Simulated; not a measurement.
# CuI: the cost of one run

Method: DFT LDA, scalar-relativistic.

1 further run of the same task is left out (it didn't finish). Runs told in other sessions of the task aren't counted.

**1. The system as given**

Symmetry: P6_3mc, No. 186, hexagonal system. The conventional cell has a = 4.310 Å, b = 4.310 Å, c = 7.090 Å, α = 90.00°, β = 90.00°, γ = 120.00°. Cu (site symmetry 3m) has 4 I at 2.62 to 2.73 Å in its first shell of neighbours. Around I (site symmetry 3m) lie 4 Cu at 2.62 to 2.73 Å.

As a file:

```xyz
4
Lattice="4.3100 0.0000 0.0000 -2.1550 3.7326 0.0000 0.0000 0.0000 7.0900" Properties=species:S:1:pos:R:3 pbc="T T T"
Cu    0.0000    2.4884    0.0000
Cu    2.1550    1.2442    3.5450
I     0.0000    2.4884    2.7296
I     2.1550    1.2442    6.2746
```

Atoms are numbered in the order of the input: Cu1, Cu2, I3, I4.

**2. After the deformation**

Space group P6_3mc before, P1 after.

**3. All-electron LAPW**

Contents of input.yaml:

```yaml
crystal:
  lattice:
    - [4.3100002207, -0.0431000022, -0.0431000022]
    - [-2.1923258072, 3.7541196825, -0.0157756957]
    - [-0.0709, -0.0709, 7.09]
  atoms:
    - { symbol: Cu, position: [0.3333333333, 0.6666666667, 0.0] }
    - { symbol: Cu, position: [0.6666666667, 0.3333333333, 0.5] }
    - { symbol: I, position: [0.3333333333, 0.6666666667, 0.385] }
    - { symbol: I, position: [0.6666666667, 0.3333333333, 0.885] }
kpoints:
  mp_grid: { grid: [10, 10, 5] }
  band_path:
    path:
      - [0.0, 0.0, 0.0]
      - [0.0, 0.0, 0.5]
      - [-0.5, 0.5, 0.0]
      - [0.0, 0.0, 0.0]
      - [0.0, -0.5, 0.0]
      - [-0.5, 0.0, 0.5]
      - [0.0, 0.0, 0.0]
      - [-0.5, 0.0, 0.0]
      - [0.0, -0.5, 0.5]
    npoints: 5
scf:
  occupations: { method: fermi_dirac, width: 0.05 }
hamiltonian:
  xc: lda
  pseudopotentials: { kind: all_electron, lapw: { basis_error: 0.0005 } }
output:
  forces: true
  stress: true
  eigenvalues: true
```

Run with:

```sh
$ dft run input.yaml --threads 1 --pin off --max-ram 4096MiB --backend cpu --events-out ev --progress --plain --runs-dir out
```

What time and memory should one allow on 1 thread of Arm Neoverse V1, shared host?

About 22 min, with a peak of 2.6 GiB.
